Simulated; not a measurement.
# LiBeAl: the cost of one run

Computed with an electronic-structure code (DFT PBE, scalar-relativistic, plane waves, PAW, unless a step's input says otherwise).

### Step 1. Starting point

The structure is trigonal, space group P3m1 (No. 156). Conventional cell: a = 2.920 Å, b = 2.920 Å, c = 6.209 Å, α = 90.00°, β = 90.00°, γ = 120.00°. Li (site symmetry 3m) has 3 Be at 2.67 Å and 3 Al at 2.88 Å and 6 Li at 2.92 Å as nearest neighbours. Be (site symmetry 3m) has 3 Al at 2.46 Å and 3 Li at 2.67 Å as nearest neighbours. Around Al (site symmetry 3m) lie 3 Be at 2.46 Å.

Structure file:

```
Li Be Al
1.0
     2.91990    0.00000    0.00000
    -1.45995    2.52870    0.00000
     0.00000    0.00000    6.20913
Li Be Al
1 1 1
Direct
  0.66667 0.33333 0.66590
  0.00000 0.00000 0.00000
  0.33333 0.66667 0.28929
```

The cell is invented: close-packed layers stacked ABC|A (P3m1, No. 156). Its size is a rough estimate.

### Step 2. The guess as it stands, on a coarse mesh

input.yaml

```yaml
crystal:
  lattice:
    - [2.91989504, 0.0, 0.0]
    - [-1.45994752, 2.52870328, 0.0]
    - [0.0, 0.0, 6.20912722]
  atoms:
    - { symbol: Li, position: [0.66666667, 0.33333333, 0.66590112] }
    - { symbol: Be, position: [0.0, 0.0, 0.0] }
    - { symbol: Al, position: [0.33333333, 0.66666667, 0.28929185] }
basis:
  ecutwfc: 420
kpoints:
  mp_grid: { grid: [6, 6, 4] }
hamiltonian:
  xc: pbe
scf:
  occupations: { method: gaussian, width: 0.1 }
  lower_state_search: "off"
output:
  forces: true
  stress: true
  eigenvalues: true
```

Command:

```sh
dft run input.yaml --threads 1 --pin off --max-ram 2560MiB --backend cpu --events-out ev --progress --plain --runs-dir out
```

Q: Estimate wall time and peak memory on 1 thread of Intel Xeon at 2.70GHz, shared host.

About 2.6 s, with a peak of 0.31 GiB.
